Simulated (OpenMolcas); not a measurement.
# A workflow on CrI4 (SMILES [I][Cr]([I])([I])[I])

We compute a series of 12 runs (ROHF/ANO-RCC-MB, CASSCF(8,8)/ANO-RCC-VDZ, CASPT2(8,8)/ANO-RCC-VDZ, SC-NEVPT2(8,8)/ANO-RCC-VDZ, MC-PDFT[tPBE](8,8)/ANO-RCC-VDZ) of CrI4. 

Program for the calculation: OpenMolcas 26.06.

### Step 1. Starting point

CrI4: 5 atoms, total charge 0, spin state triplet. SMILES: `[I][Cr]([I])([I])[I]`. The shape comes from GFN2-xTB, which is rough for such elements, and wasn't checked as a minimum.

Bond lengths: Cr1–I2 2.545 Å, Cr1–I3 2.547 Å, Cr1–I4 2.547 Å, Cr1–I5 2.546 Å. Angles: I2–Cr1–I3 109.5°, I2–Cr1–I4 109.5°, I2–Cr1–I5 109.5°, I3–Cr1–I4 109.4°, I3–Cr1–I5 109.5°, I4–Cr1–I5 109.5°.

### Step 2. The energy at ROHF/ANO-RCC-MB (DKH2) (run 1)

File step1.input:

```
* CrI4 Hartree-Fock

&GATEWAY
  Coord
  5
  angstrom
  Cr      -0.000330      -0.000350       0.000620
  I        0.010230      -0.016260       2.545300
  I        2.397290       0.010240      -0.858300
  I       -1.207970       2.082150      -0.830610
  I       -1.199230      -2.075770      -0.857010
  Basis=ANO-RCC-MB
  Group=NoSym

&SEWARD

&SCF
  UHF
  Spin=3
  PrOrbitals=1 2

&RASSCF
  FileOrb=$Project.UnaOrb
  Spin=3
  Nactel=2 0 0
  Inactive=117
  Ras2=2
  OutOrbitals=Canonical
  OrbListing=Nothing
```

The run is started by

```sh
export MOLCAS_MEM=1860
pymolcas step1.input > step1.log
```

What it wrote (excerpt; [...] marks lines left out):

```text
--- Start Module: gateway ---
[...]
--- Stop Module: gateway /rc=_RC_ALL_IS_WELL_ ---
[...]
      Basis functions          126
[...]
--- Start Module: scf ---
[...]
       Convergence after  26 Iterations
[...]
::    Total SCF energy                             -29493.0827059590
[...]
      Total spin, S                                     1.5831141785
[...]
--- Stop Module: scf /rc=_RC_ALL_IS_WELL_ ---
[...]
--- Start Module: rasscf ---
[...]
      Number of active orbitals                  2
[...]
      Spin quantum number                      1.0
[...]
      Active orbitals                            2
[...]
      Number of CSFs                             1
[...]
      Number of root(s) required                 1
[...]
      Convergence after 16 iterations
[...]
      printout of CI-coefficients larger than  0.05 for root  1
      energy=  -29492.952619
      conf/sym  11     Coeff  Weight
             1  uu   1.00000 1.00000
      Natural orbitals and occupation numbers for root  1
      sym 1:   1.000000   1.000000
      ************************************************************************************************************************
      *                                                    Final results                                                     *
[...]
::    RASSCF root number  1 Total energy: -29492.95261902
[...]
      Total electronic charge=  236.000000
      Total            charge=   -0.000000
[...]
      Dipole Moment (debye):
      Origin of the operator (angstrom)=    0.0000    0.0000   -0.0001
                   X= -7.3340E-04               Y= -1.1535E-03               Z=  2.0357E-03           Total=  2.4520E-03
      Quadrupole Moment (debye*angstrom):
[...]
--- Stop Module: rasscf /rc=_RC_ALL_IS_WELL_ ---
[...]
```

It took 2 min on 1 thread of Arm Neoverse V1, shared host; peak memory 0.87 GiB.

### Step 3. The excited states at CASSCF(8,8)/ANO-RCC-VDZ (DKH2, RICD fitting, 10 states averaged) (run 2)

File step2.inp:

```
* CrI4 CASSCF
&GATEWAY
Coord
5
angstrom
Cr      -0.000330      -0.000350       0.000620
I        0.010230      -0.016260       2.545300
I        2.397290       0.010240      -0.858300
I       -1.207970       2.082150      -0.830610
I       -1.199230      -2.075770      -0.857010
Basis = ANO-RCC-MB
Group = NoSym
&SEWARD
&RASSCF
FileOrb = $CurrDir/step1.RasOrb
Alter = 3
1 107 115
1 108 116
1 109 117
Spin = 3
Nactel = 8 0 0
Inactive = 114
Ras2 = 8
CIRoot = 10 10 1
OrbListing = Nothing
>>> COPY $Project.RunFile RUNFIL1
>>> COPY $Project.RasOrb INPORB
&GATEWAY
Coord
5
angstrom
Cr      -0.000330      -0.000350       0.000620
I        0.010230      -0.016260       2.545300
I        2.397290       0.010240      -0.858300
I       -1.207970       2.082150      -0.830610
I       -1.199230      -2.075770      -0.857010
Basis = ANO-RCC-VDZ
Group = NoSym
RICD
&SEWARD
>>> COPY $Project.RunFile RUNFIL2
&EXPBAS
&RASSCF
FileOrb = $Project.ExpOrb
Spin = 3
Nactel = 8 0 0
Inactive = 114
Ras2 = 8
CIRoot = 10 10 1
OrbListing = Nothing
```

The run is started by

```sh
export MOLCAS_MEM=1860
pymolcas step2.inp > step2.log
```

What it wrote:

```text
--- Start Module: gateway ---

                                              &GATEWAY

                       available to each process: 1.9 GB of memory, 1 thread

++    Symmetry information:
      ---------------------

                    Character Table for C1

                             E
                    a        1  x, y, xy, Rz, z, xz, Ry, yz, Rx, I
--

++    Basis set information:
      ----------------------

      Basis set label: CR.ANO-RCC...4S3P1D.

      Electronic valence basis set:
      ------------------
      Associated Effective Charge  24.000000 au
      Associated Actual Charge     24.000000 au
      Nuclear Model: Point charge

      Shell  nPrim  nBasis  Cartesian Spherical Contaminant
         s      21       4        X
         p      15       3        X
         d      10       1                 X

      Basis set label: I.ANO-RCC...5S4P2D.

      Electronic valence basis set:
      ------------------
      Associated Effective Charge  53.000000 au
      Associated Actual Charge     53.000000 au
      Nuclear Model: Point charge

      Shell  nPrim  nBasis  Cartesian Spherical Contaminant
         s      22       5        X
         p      19       4        X
         d      13       2                 X
--

++    Molecular structure info:
      -------------------------

                    ************************************************
                    **** Cartesian Coordinates / bohr, angstrom ****
                    ************************************************

     Center  Label                x              y              z                     x              y              z
        1      CR1             -0.000624      -0.000661       0.001172             -0.000330      -0.000350       0.000620
        2      I2               0.019332      -0.030727       4.809920              0.010230      -0.016260       2.545300
        3      I3               4.530222       0.019351      -1.621952              2.397290       0.010240      -0.858300
        4      I4              -2.282732       3.934693      -1.569625             -1.207970       2.082150      -0.830610
        5      I5              -2.266216      -3.922637      -1.619514             -1.199230      -2.075770      -0.857010

                    ***************************************
                    *    InterNuclear Distances / bohr    *
                    ***************************************

               1 CR1           2 I2            3 I3            4 I4            5 I5
    1 CR1      0.000000
    2 I2       4.808884        0.000000
    3 I3       4.812846        7.856183        0.000000
    4 I4       4.812737        7.856377        7.858052        0.000000
    5 I5       4.810553        7.855464        7.856898        7.857506        0.000000

                    *******************************************
                    *    InterNuclear Distances / angstrom    *
                    *******************************************

               1 CR1           2 I2            3 I3            4 I4            5 I5
    1 CR1      0.000000
    2 I2       2.544752        0.000000
    3 I3       2.546849        4.157313        0.000000
    4 I4       2.546791        4.157416        4.158302        0.000000
    5 I5       2.545635        4.156933        4.157691        4.158013        0.000000
--

            Nuclear Potential Energy           3202.68319780 au

--- Stop Module: gateway /rc=_RC_ALL_IS_WELL_ ---

--- Start Module: seward ---

                                              &SEWARD

                       available to each process: 1.9 GB of memory, 1 thread

               SEWARD will generate:
                  Multipole Moment integrals up to order  2
                  Kinetic Energy integrals
                  Nuclear Attraction integrals (point charge)
                  One-Electron Hamiltonian integrals
                  Velocity integrals
                  Relativistic Douglas-Kroll-Hess integrals:
                    - Parametrization         : EXP
                    - DKH order of Hamiltonian: 2
                    - DKH order of Properties : 0
                         - multipole moment operators
                         - electric potential operators
                         - contact operators
                  Orbital angular momentum around (  0.0001   0.0001  -0.0002 )
                  Velocity quadrupole around (  0.0001   0.0001  -0.0002 )
                  Atomic mean-field integrals
                  Two-Electron Repulsion integrals

                   Integrals are discarded if absolute value <: 1.00E-14
                   Integral cutoff threshold is set to       <: 1.00E-16

            Nuclear Potential Energy           3202.68319780 au

      Basis set specifications :
      Symmetry species         a
      Basis functions          126

--- Stop Module: seward /rc=_RC_ALL_IS_WELL_ ---
--- Module seward spent 1 minute 11 seconds ---

--- Start Module: rasscf ---

                                              &RASSCF

                       available to each process: 1.9 GB of memory, 1 thread

      Header of the ONEINT file:
      --------------------------

      OrdInt status: non-squared

[... 94 lines left out ...]
      Convergence after 49 iterations
[... 12 lines left out ...]
      conf/sym  11111111     Coeff  Weight
[... 15 lines left out ...]
      printout of CI-coefficients larger than  0.05 for root  3
[... 9 lines left out ...]
      energy=  -29493.062453
[... 9 lines left out ...]
      conf/sym  11111111     Coeff  Weight
[... 15 lines left out ...]
      printout of CI-coefficients larger than  0.05 for root  7
[... 9 lines left out ...]
      energy=  -29493.030669
[... 9 lines left out ...]
      conf/sym  11111111     Coeff  Weight
[... 15 lines left out ...]
      Natural orbitals and occupation numbers for root  1
[... 11 lines left out ...]
      Natural orbitals and occupation numbers for root  5
[... 11 lines left out ...]
      Natural orbitals and occupation numbers for root  9
[... 13 lines left out ...]
      RASSCF energy for state 10                 -29493.02164842
[... 14 lines left out ...]
::    RASSCF root number  3 Total energy: -29493.06702148
[... 3 lines left out ...]
::    RASSCF root number  7 Total energy: -29493.04960312
[... 3 lines left out ...]
      Von Neumann Entropy (Root   1) =  2.44646
[... 390 lines left out ...]
      Von Neumann Entropy (Root   3) =  2.41706
[... 390 lines left out ...]
      Von Neumann Entropy (Root   5) =  2.63800
[... 392 lines left out ...]
      Von Neumann Entropy (Root   7) =  2.76440
[... 390 lines left out ...]
      Von Neumann Entropy (Root   9) =  2.80825
[... 391 lines left out ...]
      Natural orbitals for root   1 are written to the RASORB.1 file
[... 3 lines left out ...]
      Natural orbitals for root   5 are written to the RASORB.5 file
[... 3 lines left out ...]
      Natural orbitals for root   9 are written to the RASORB.9 file
[... 3 lines left out ...]
      Spin density orbitals for root   3 are written to the SPDORB.3 file
[... 3 lines left out ...]
      Spin density orbitals for root   7 are written to the SPDORB.7 file
[... 181 lines left out ...]
      Nuclear repulsion energy = 3202.68319780
[... 73 lines left out ...]
        No convergence in the CI section: MAXJT will be increased to                    24
[... 18 lines left out ...]
      energy=  -29493.185195
[... 9 lines left out ...]
      conf/sym  11111111     Coeff  Weight
[... 15 lines left out ...]
      printout of CI-coefficients larger than  0.05 for root  4
[... 9 lines left out ...]
      energy=  -29493.117295
[... 9 lines left out ...]
      conf/sym  11111111     Coeff  Weight
[... 15 lines left out ...]
      printout of CI-coefficients larger than  0.05 for root  8
[... 9 lines left out ...]
      energy=  -29493.075916
[... 9 lines left out ...]
      conf/sym  11111111     Coeff  Weight
[... 15 lines left out ...]
      Natural orbitals and occupation numbers for root  4
[... 11 lines left out ...]
      Natural orbitals and occupation numbers for root  8
[... 12 lines left out ...]
++    Final optimization conditions:
[... 17 lines left out ...]
::    RASSCF root number  2 Total energy: -29493.12959199
[... 3 lines left out ...]
::    RASSCF root number  6 Total energy: -29493.10374876
[... 3 lines left out ...]
::    RASSCF root number 10 Total energy: -29493.06872780
[... 225 lines left out ...]
      Dipole Moment (debye):
[... 390 lines left out ...]
      Dipole Moment (debye):
[... 389 lines left out ...]
      Dipole Moment (debye):
[... 391 lines left out ...]
      Dipole Moment (debye):
[... 389 lines left out ...]
      Dipole Moment (debye):
[... 79 lines left out ...]
      NBO located      1.000 non-bonded electrons on atom I2
      NBO located      1.000 non-bonded electrons on atom I2
      NBO located      1.000 non-bonded electrons on atom I2
      NBO located      1.000 non-bonded electrons on atom I2
      NBO located      1.000 non-bonded electrons on atom I2
      NBO located      1.000 non-bonded electrons on atom I2
      NBO located      1.000 non-bonded electrons on atom I2
      NBO located      0.927 non-bonded electrons on atom I3
      NBO located      0.995 non-bonded electrons on atom I3
      NBO located      0.998 non-bonded electrons on atom I3
      NBO located      1.001 non-bonded electrons on atom I3
      NBO located      1.000 non-bonded electrons on atom I3
      NBO located      1.000 non-bonded electrons on atom I3
      NBO located      1.000 non-bonded electrons on atom I3
      NBO located      1.000 non-bonded electrons on atom I3
      NBO located      1.000 non-bonded electrons on atom I3
      NBO located      1.000 non-bonded electrons on atom I3
      NBO located      1.000 non-bonded electrons on atom I3
      NBO located      1.000 non-bonded electrons on atom I3
      NBO located      1.000 non-bonded electrons on atom I3
      NBO located      1.000 non-bonded electrons on atom I3
      NBO located      1.000 non-bonded electrons on atom I3
      NBO located      1.000 non-bonded electrons on atom I3
      NBO located      1.000 non-bonded electrons on atom I3
      NBO located      1.000 non-bonded electrons on atom I3
      NBO located      1.000 non-bonded electrons on atom I3
      NBO located      1.000 non-bonded electrons on atom I3
      NBO located      1.000 non-bonded electrons on atom I3
      NBO located      1.000 non-bonded electrons on atom I3
      NBO located      1.000 non-bonded electrons on atom I3
      NBO located      1.000 non-bonded electrons on atom I3
      NBO located      1.000 non-bonded electrons on atom I3
      NBO located      0.979 non-bonded electrons on atom I4
      NBO located      1.015 non-bonded electrons on atom I4
      NBO located      0.998 non-bonded electrons on atom I4
      NBO located      1.000 non-bonded electrons on atom I4
      NBO located      1.000 non-bonded electrons on atom I4
      NBO located      1.000 non-bonded electrons on atom I4
      NBO located      1.000 non-bonded electrons on atom I4
      NBO located      1.000 non-bonded electrons on atom I4
      NBO located      1.000 non-bonded electrons on atom I4
      NBO located      1.000 non-bonded electrons on atom I4
      NBO located      1.000 non-bonded electrons on atom I4
      NBO located      1.000 non-bonded electrons on atom I4
      NBO located      1.000 non-bonded electrons on atom I4
      NBO located      1.000 non-bonded electrons on atom I4
      NBO located      1.000 non-bonded electrons on atom I4
      NBO located      1.000 non-bonded electrons on atom I4
      NBO located      1.000 non-bonded electrons on atom I4
      NBO located      1.000 non-bonded electrons on atom I4
      NBO located      1.000 non-bonded electrons on atom I4
      NBO located      1.000 non-bonded electrons on atom I4
      NBO located      1.000 non-bonded electrons on atom I4
      NBO located      1.000 non-bonded electrons on atom I4
      NBO located      1.000 non-bonded electrons on atom I4
      NBO located      1.000 non-bonded electrons on atom I4
      NBO located      1.000 non-bonded electrons on atom I4
      NBO located      0.972 non-bonded electrons on atom I5
      NBO located      0.996 non-bonded electrons on atom I5
      NBO located      0.998 non-bonded electrons on atom I5
      NBO located      1.001 non-bonded electrons on atom I5
      NBO located      1.000 non-bonded electrons on atom I5
      NBO located      1.000 non-bonded electrons on atom I5
      NBO located      1.000 non-bonded electrons on atom I5
      NBO located      1.000 non-bonded electrons on atom I5
      NBO located      1.000 non-bonded electrons on atom I5
      NBO located      1.000 non-bonded electrons on atom I5
      NBO located      1.000 non-bonded electrons on atom I5
      NBO located      1.000 non-bonded electrons on atom I5
      NBO located      1.000 non-bonded electrons on atom I5
      NBO located      1.000 non-bonded electrons on atom I5
      NBO located      1.000 non-bonded electrons on atom I5
      NBO located      1.000 non-bonded electrons on atom I5
      NBO located      1.000 non-bonded electrons on atom I5
      NBO located      1.000 non-bonded electrons on atom I5
      NBO located      1.000 non-bonded electrons on atom I5
      NBO located      1.000 non-bonded electrons on atom I5
      NBO located      1.000 non-bonded electrons on atom I5
      NBO located      1.000 non-bonded electrons on atom I5
      NBO located      1.000 non-bonded electrons on atom I5
      NBO located      1.000 non-bonded electrons on atom I5
      NBO located      1.000 non-bonded electrons on atom I5
      The remaining   10.124 electrons are to be considered as diffuse
--

--

      Average orbitals are written to the RASORB file
      Natural orbitals for root   1 are written to the RASORB.1 file
      Natural orbitals for root   2 are written to the RASORB.2 file
      Natural orbitals for root   3 are written to the RASORB.3 file
      Natural orbitals for root   4 are written to the RASORB.4 file
      Natural orbitals for root   5 are written to the RASORB.5 file
      Natural orbitals for root   6 are written to the RASORB.6 file
      Natural orbitals for root   7 are written to the RASORB.7 file
      Natural orbitals for root   8 are written to the RASORB.8 file
      Natural orbitals for root   9 are written to the RASORB.9 file
      Natural orbitals for root  10 are written to the RASORB.10 file
      Spin density orbitals for root   1 are written to the SPDORB.1 file
      Spin density orbitals for root   2 are written to the SPDORB.2 file
      Spin density orbitals for root   3 are written to the SPDORB.3 file
      Spin density orbitals for root   4 are written to the SPDORB.4 file
      Spin density orbitals for root   5 are written to the SPDORB.5 file
      Spin density orbitals for root   6 are written to the SPDORB.6 file
      Spin density orbitals for root   7 are written to the SPDORB.7 file
      Spin density orbitals for root   8 are written to the SPDORB.8 file
      Spin density orbitals for root   9 are written to the SPDORB.9 file
      Spin density orbitals for root  10 are written to the SPDORB.10 file

--- Stop Module: rasscf /rc=_RC_ALL_IS_WELL_ ---
           step2.rasscf.molden.7 step2.rasscf.molden.8 step2.rasscf.molden.9 step2.rasscf.molden.10 step2.LoProp.molden step2.RasOrb step2.RasOrb.1 step2.RasOrb.2 step2.RasOrb.3
           step2.RasOrb.4 step2.RasOrb.5 step2.RasOrb.6 step2.RasOrb.7 step2.RasOrb.8 step2.RasOrb.9 step2.RasOrb.10 step2.rasscf.h5 step2.SpdOrb.1 step2.SpdOrb.2 step2.SpdOrb.3
           step2.SpdOrb.4 step2.SpdOrb.5 step2.SpdOrb.6 step2.SpdOrb.7 step2.SpdOrb.8 step2.SpdOrb.9 step2.SpdOrb.10 xmldump
--- Module rasscf spent 1 minute 2 seconds ---

.##################.
.# Happy landing! #.
.##################.

    Timing: Wall=240.83 User=220.32 System=20.38
```

It took 4 min on 1 thread of Arm Neoverse V1, shared host; peak memory 0.87 GiB.

The roots found:

```tsv
excited state	energy (eV)
1	1.513
2	1.796
3	1.799
4	1.848
5	2.216
6	2.224
7	2.972
8	2.974
9	3.169
```

Runs 3 to 9 aren't shown in full; the table further down has their settings and results.

(Part 1 of 2 ends here.)
